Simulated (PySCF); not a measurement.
# NaI (Sodium Iodide) at PBE/def2-TZVP (core potential)

What is the vertical singlet–triplet gap of NaI (Sodium Iodide) at PBE/def2-TZVP (core potential)? The job is set up through a Python script.

The results are computed with PySCF 2.14.0.

5 further runs of the same task are left out: 5 set aside as unsound or not needed.

### 1 The structure to begin with

The species is NaI (2 atoms), meant as a singlet with charge 0. SMILES: `[Na][I]`. The shape comes from GFN2-xTB, which is rough for such elements, and wasn't checked as a minimum.

Bond lengths: Na1–I2 2.803 Å.

### 2 The energy at PBE/def2-TZVP (core potential)

The input, mol.xyz:

```xyz
2

Na     0.000000     0.000000     0.000000
I      0.000000     0.000000     2.803120
```

The input, calc.py:

```python
from pyscf import gto, dft

mol = gto.M(
    atom='mol.xyz',
    basis='def2-tzvp',
    verbose=3,
    max_memory=1860,
    charge=0,
    spin=0,
    ecp={'I': 'def2-svp'},
)

mf = dft.RKS(mol, xc='pbe')
mf.conv_tol = 1e-10
mf.grids.level = 5
mf.kernel()
if not mf.converged:
    mf = mf.newton().run(mf.mo_coeff, mf.mo_occ)

energy = mf.e_tot
print('E(%s) = %.9f' % ('PBE', energy))
```

Run with:

```console
$ OMP_NUM_THREADS=1 python calc.py
```

Output:

```text
converged SCF energy = -459.943361359914
E(PBE) = -459.943361360
```

Wall time 6 s (1 thread of Arm Neoverse V2, shared host); peak memory 0.38 GiB.

### 3 The triplet

The input, calc.py:

```python
from pyscf import gto, dft

system = gto.M(
    atom='''
Na       0.000000       0.000000       0.000000
I        0.000000       0.000000       2.803120
''',
    spin=2,
    max_memory=1860,
    verbose=3,
    basis='def2-tzvp',
    ecp={'I': 'def2-svp'},
    charge=0,
)

mf = dft.UKS(system, xc='pbe')
mf.conv_tol = 1e-10
mf.grids.level = 5
mf.kernel()
if not mf.converged:
    mf = mf.newton().run(mf.mo_coeff, mf.mo_occ)

e_final = mf.e_tot
print(f'total energy: {e_final:.8f} hartree')
```

Run with:

```console
$ OMP_NUM_THREADS=1 python calc.py
```

Output:

```text
WARN: HOMO -0.45936697552821 >= LUMO -1.07484207263948

WARN: HOMO 0.0125966393580275 >= LUMO -0.00145797927701278

WARN: HOMO -0.142475267343777 >= LUMO -0.518275288255287

WARN: HOMO -0.122902506842301 >= LUMO -0.211903899885424

WARN: HOMO -0.0961261219972656 >= LUMO -0.227393193068365

WARN: HOMO -0.0918895711450105 >= LUMO -0.27156608819446

WARN: HOMO -0.0948535759551561 >= LUMO -0.274446493210106

WARN: HOMO -0.0942318148241057 >= LUMO -0.274509810455382

WARN: HOMO -0.0942059176252315 >= LUMO -0.274669034252531

WARN: HOMO -0.0942600438498502 >= LUMO -0.274584540760102

WARN: HOMO -0.094255143065773 >= LUMO -0.274572401457606

WARN: HOMO -0.0942547548118 >= LUMO -0.274570080882947

WARN: HOMO -0.0942564831475039 >= LUMO -0.274569792333316

WARN: HOMO -0.0942561481581237 >= LUMO -0.274569514442029

converged SCF energy = -459.814591098747  <S^2> = 2.0022335  2S+1 = 3.0014886
total energy: -459.81459110 hartree
```

Wall time 11 s (1 thread of Arm Neoverse V2, shared host); peak memory 0.39 GiB.

### 4 Summary of results

Level: PBE/def2-TZVP (core potential).

| quantity | value |
| --- | --- |
| singlet: total energy | -459.94336 Eh |
| singlet: dipole moment | 8.83 D |
| singlet: HOMO energy | -4.84 eV |
| singlet: LUMO energy | -2.48 eV |
| singlet: HOMO–LUMO gap | 2.36 eV |
| triplet: total energy | -459.81459 Eh |
| triplet: dipole moment | 2.89 D |
| triplet: HOMO energy (highest over α and β) | -2.56 eV |
| triplet: ⟨S²⟩ | 2.002 |
| vertical energy of the triplet above the singlet | 3.504 eV |

In words: At this shape the triplet lies 3.50 eV (338 kJ/mol) above the singlet.
